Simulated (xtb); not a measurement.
**C2H4ClIn (SMILES C=[CH][InH][Cl]), step by step**

Aim: a geometry optimisation (GFN1-xTB), then vibrational wavenumbers of C2H4ClIn. 

The results are computed with xtb 6.7.1.

4 further runs of the same task are left out: 1 that didn't finish, 3 set aside as unsound or not needed.

## 1. The molecule

The species is C2H4ClIn (8 atoms), meant as a singlet with charge 0. SMILES: `C=[CH][InH][Cl]`. Geometry: a GFN2-xTB relaxation, a rough one for these elements and not checked as a minimum. This is one conformer, not always the lowest. The run starts from this shape.

Bond lengths: C1–C2 1.319 Å, C2–In3 2.217 Å, In3–Cl4 2.300 Å, C1–H5 1.087 Å, C1–H6 1.084 Å, C2–H7 1.082 Å, In3–H8 1.749 Å. Angles: C1–C2–In3 119.0°, C2–In3–Cl4 118.8°, C1–C2–H7 121.9°, In3–C2–H7 119.0°, C2–C1–H5 121.4°, C2–C1–H6 122.8°, C2–In3–H8 125.0°, Cl4–In3–H8 116.2°, H5–C1–H6 115.7°.

## 2. A geometry optimisation at GFN1-xTB (GBSA thf) (run 1)

start.xyz

```xyz
8

C     -0.77884     1.24862     0.31097
C      0.38805     0.79020    -0.09843
In     0.67892    -1.39968    -0.28494
Cl    -1.06938    -2.79818     0.24315
H     -1.59771     0.57710     0.55444
H     -0.98756     2.30568     0.42524
H      1.20915     1.45160    -0.34365
H      2.15735    -2.17535    -0.80678
```

Launch:

```bash
$ xtb start.xyz --gfn1 -o tight --uhf 0 --gbsa thf -P 1 > run.log
```

What it wrote:

```text
* xtb version 6.7.1
[...]
[WARNING] Please study the warnings concerning your input carefully
-1- prog_main_parseArguments: The use of '--gfn1' is discouraged, please use '--gfn 1' next time
########################################################################
[...]
      * Solvation model:               GBSA
        Solvent                        thf
[...]
        Solvent mass                       7.2106E+01 g/mol
[...]
          :  # basis functions                  36          :
[...]
          :  # electrons                        22          :
[...]
          :  Hamiltonian                  GFN1-xTB          :
[...]
          :  net charge                          0          :
          :  unpaired electrons                  0          :
[...]
   *** convergence criteria satisfied after 10 iterations ***
[...]
   *** GEOMETRY OPTIMIZATION CONVERGED AFTER 10 ITERATIONS ***
[...]
   *** convergence criteria satisfied after 3 iterations ***
[...]
         ::                     SUMMARY                     ::
         :::::::::::::::::::::::::::::::::::::::::::::::::::::
         :: total energy             -12.158112565245 Eh    ::
         :: total w/o Gsasa/hb       -12.148635400205 Eh    ::
         :: gradient norm              0.000369728442 Eh/a0 ::
         :: HOMO-LUMO gap              4.658800849811 eV    ::
         ::.................................................::
         :: SCC energy               -12.269982662646 Eh    ::
         :: -> electrostatic           0.012011363113 Eh    ::
         :: -> Gsolv                  -0.015762748025 Eh    ::
         ::    -> Gelec               -0.006285582985 Eh    ::
         ::    -> Gsasa               -0.012058477590 Eh    ::
         ::    -> Ghb                 -0.000267396360 Eh    ::
         ::    -> Gshift               0.002848708909 Eh    ::
         :: repulsion energy           0.114425819884 Eh    ::
         :: dispersion energy         -0.002555722483 Eh    ::
         :: halogen bond corr.         0.000000000000 Eh    ::
[...]
        11        2.0000           -0.4246933             -11.5565 (HOMO)
        12                         -0.2534855              -6.8977 (LUMO)
[...]
     #   Z sym  total        # sym  WBO       # sym  WBO       # sym  WBO
 ---------------------------------------------------------------------------
     1   6 C    3.995 --     2 C    1.988     5 H    0.977     6 H    0.973
     2   6 C    3.985 --     1 C    1.988     7 H    0.966     3 In   0.725
                             8 H    0.211
     3  49 In   2.261 --     4 Cl   0.768     2 C    0.725     8 H    0.695
     4  17 Cl   0.952 --     3 In   0.768
     5   1 H    1.008 --     1 C    0.977
     6   1 H    0.999 --     1 C    0.973
     7   1 H    1.013 --     2 C    0.966
     8   1 H    1.000 --     3 In   0.695     2 C    0.211
 ---------------------------------------------------------------------------
[...]
          | TOTAL ENERGY              -12.158112565245 Eh   |
          | GRADIENT NORM               0.000369728442 Eh/α |
          | HOMO-LUMO GAP               4.658800849811 eV   |
           -------------------------------------------------
[...]
```

Standard error:

```text
normal termination of xtb
```

It took 0.066 s on 1 thread of AMD EPYC 9R45 (Zen 5), shared host.

Steps, from the record of the run:

```
step  energy from the first frame kept (eV)
   0                                 0.0000
   1                                -0.1549
   2                                -0.1857
   3                                -0.1934
   4                                -0.1949
   5                                -0.1952
   6                                -0.1952
   7                                -0.1953
   8                                -0.1953
   9                                -0.1953
```

After the run. Bond lengths: C1–C2 1.328 Å, C2–In3 2.181 Å, In3–Cl4 2.434 Å, C1–H5 1.084 Å, C1–H6 1.085 Å, C2–H7 1.090 Å, In3–H8 1.695 Å. Angles: C1–C2–In3 127.4°, C2–In3–Cl4 108.3°, C1–C2–H7 116.7°, In3–C2–H7 115.9°, C2–C1–H5 123.7°, C2–C1–H6 121.6°, C2–In3–H8 140.7°, Cl4–In3–H8 111.0°, H5–C1–H6 114.7°.

## 3. Vibrational wavenumbers at GFN1-xTB (GBSA thf) (run 2)

struc.xyz

```xyz
8

C     -0.811710     1.246046     0.316835
C      0.352196     0.743941    -0.080726
In     0.868565    -1.359093    -0.340255
Cl    -1.076345    -2.701306     0.244782
H     -1.674160     0.638614     0.566459
H     -0.965718     2.315320     0.416402
H      1.144554     1.458845    -0.302144
H      2.162599    -2.342377    -0.821353
```

Launch:

```bash
$ xtb struc.xyz --gfn 1 --gbsa thf --chrg 0 --hess -P 1 | tee xtb.out
```

What it wrote:

```text
* xtb version 6.7.1
[...]
      * Solvation model:               GBSA
        Solvent                        thf
[...]
        Solvent mass                       7.2106E+01 g/mol
[...]
          :  # basis functions                  36          :
[...]
          :  # electrons                        22          :
[...]
          :  Hamiltonian                  GFN1-xTB          :
[...]
          :  net charge                          0          :
          :  unpaired electrons                  0          :
[...]
   *** convergence criteria satisfied after 9 iterations ***
[...]
         ::                     SUMMARY                     ::
         :::::::::::::::::::::::::::::::::::::::::::::::::::::
         :: total energy             -12.158112565058 Eh    ::
         :: total w/o Gsasa/hb       -12.148635396764 Eh    ::
         :: gradient norm              0.000369634734 Eh/a0 ::
         :: HOMO-LUMO gap              4.658796244123 eV    ::
         ::.................................................::
         :: SCC energy               -12.269982644876 Eh    ::
         :: -> electrostatic           0.012011372653 Eh    ::
         :: -> Gsolv                  -0.015762759862 Eh    ::
         ::    -> Gelec               -0.006285591568 Eh    ::
         ::    -> Gsasa               -0.012058479469 Eh    ::
         ::    -> Ghb                 -0.000267397735 Eh    ::
         ::    -> Gshift               0.002848708909 Eh    ::
         :: repulsion energy           0.114425802090 Eh    ::
         :: dispersion energy         -0.002555722272 Eh    ::
         :: halogen bond corr.         0.000000000000 Eh    ::
[...]
        11        2.0000           -0.4246933             -11.5565 (HOMO)
        12                         -0.2534856              -6.8977 (LUMO)
[...]
     #   Z sym  total        # sym  WBO       # sym  WBO       # sym  WBO
 ---------------------------------------------------------------------------
     1   6 C    3.995 --     2 C    1.988     5 H    0.977     6 H    0.973
     2   6 C    3.985 --     1 C    1.988     7 H    0.966     3 In   0.725
                             8 H    0.211
     3  49 In   2.261 --     4 Cl   0.768     2 C    0.725     8 H    0.695
     4  17 Cl   0.952 --     3 In   0.768
     5   1 H    1.008 --     1 C    0.977
     6   1 H    0.999 --     1 C    0.973
     7   1 H    1.013 --     2 C    0.966
     8   1 H    1.000 --     3 In   0.695     2 C    0.211
Molecule has the following symmetry elements: (sigma)
It seems to be the Cs point group
 ---------------------------------------------------------------------------
[...]
 projected vibrational frequencies (cm⁻¹)
eigval :       -0.00    -0.00    -0.00     0.00     0.00     0.00
eigval :       27.25    58.39   247.76   258.15   265.61   434.98
eigval :      439.54   481.83   904.67   980.09  1018.35  1235.73
eigval :     1386.50  1640.01  1750.31  3036.71  3070.45  3104.12
 reduced masses (amu)
   1: 91.78   2: 72.70   3: 68.01   4: 52.65   5: 29.30   6: 34.29   7: 10.29   8: 33.67
   9:  4.18  10: 29.71  11: 46.74  12:  6.33  13:  5.65  14: 16.89  15:  3.96  16:  2.59
  17:  1.65  18:  3.67  19:  2.27  20: 10.16  21:  3.00  22:  1.81  23:  1.60  24:  2.08
[...]
         ::                  THERMODYNAMIC                  ::
         :::::::::::::::::::::::::::::::::::::::::::::::::::::
         :: total free energy         -12.144501386706 Eh   ::
         ::.................................................::
         :: total energy              -12.158112565674 Eh   ::
         :: zero point energy           0.046338976563 Eh   ::
         :: G(RRHO) w/o ZPVE           -0.032727797595 Eh   ::
         :: G(RRHO) contrib.            0.013611178968 Eh   ::
         :::::::::::::::::::::::::::::::::::::::::::::::::::::
[...]
          | TOTAL ENERGY              -12.158112565674 Eh   |
          | TOTAL ENTHALPY            -12.103924465903 Eh   |
          | TOTAL FREE ENERGY         -12.144501386706 Eh   |
          | GRADIENT NORM               0.000369591402 Eh/α |
[...]
```

Standard error:

```text
normal termination of xtb
```

It also wrote vibspectrum:

```text
$vibrational spectrum
#  mode     symmetry     wave number   IR intensity    selection rules
#                         cm**(-1)      (km*mol⁻¹)        IR
     1                      -0.00         0.00000          -
     2                      -0.00         0.00000          -
     3                      -0.00         0.00000          -
     4                       0.00         0.00000          -
     5                       0.00         0.00000          -
     6                       0.00         0.00000          -
     7        a             27.25         0.84900         YES
     8        a             58.39         8.47123         YES
     9        a            247.76         6.19155         YES
    10        a            258.15        49.64401         YES
    11        a            265.61       133.36495         YES
    12        a            434.98        49.46201         YES
    13        a            439.54        40.60199         YES
    14        a            481.83       151.30508         YES
    15        a            904.67        20.80230         YES
    16        a            980.09         9.19083         YES
    17        a           1018.35        22.93284         YES
    18        a           1235.73        71.14134         YES
    19        a           1386.50         6.80771         YES
    20        a           1640.01       122.74381         YES
    21        a           1750.31      1271.64580         YES
    22        a           3036.71        34.97226         YES
    23        a           3070.45        86.30691         YES
    24        a           3104.12        38.24953         YES
$end
```

It took 0.21 s on 1 thread of AMD EPYC 9R45 (Zen 5), shared host.

## 4. Summary of results

| quantity | value |
| --- | --- |
| run 1, GFN1-xTB: total energy at the end | -12.15811 Eh |
| run 1, GFN1-xTB: dipole moment | 6.18 D |
| run 1, GFN1-xTB: HOMO energy | -11.56 eV |
| run 1, GFN1-xTB: LUMO energy | -6.90 eV |
| run 1, GFN1-xTB: HOMO–LUMO gap | 4.66 eV |
| run 1, GFN1-xTB: dispersion energy | -6.71 kJ/mol |
| run 1, GFN1-xTB: solvent term in the energy | -41.4 kJ/mol |
| run 2, GFN1-xTB: lowest harmonic wavenumber | 27 cm⁻¹ |
| run 2, GFN1-xTB: highest harmonic wavenumber | 3104 cm⁻¹ |
| run 2, GFN1-xTB: zero-point energy | 121.7 kJ/mol |

In words: The optimisation (run 1, GFN1-xTB) took 10 steps and changed the energy by -0.195 eV. All 18 modes (run 2, GFN1-xTB) are real, though the softest (27 cm⁻¹) is within numerical noise. Mulliken charges (run 2, GFN1-xTB) run from -0.44 on Cl4 to +0.47 on In3.
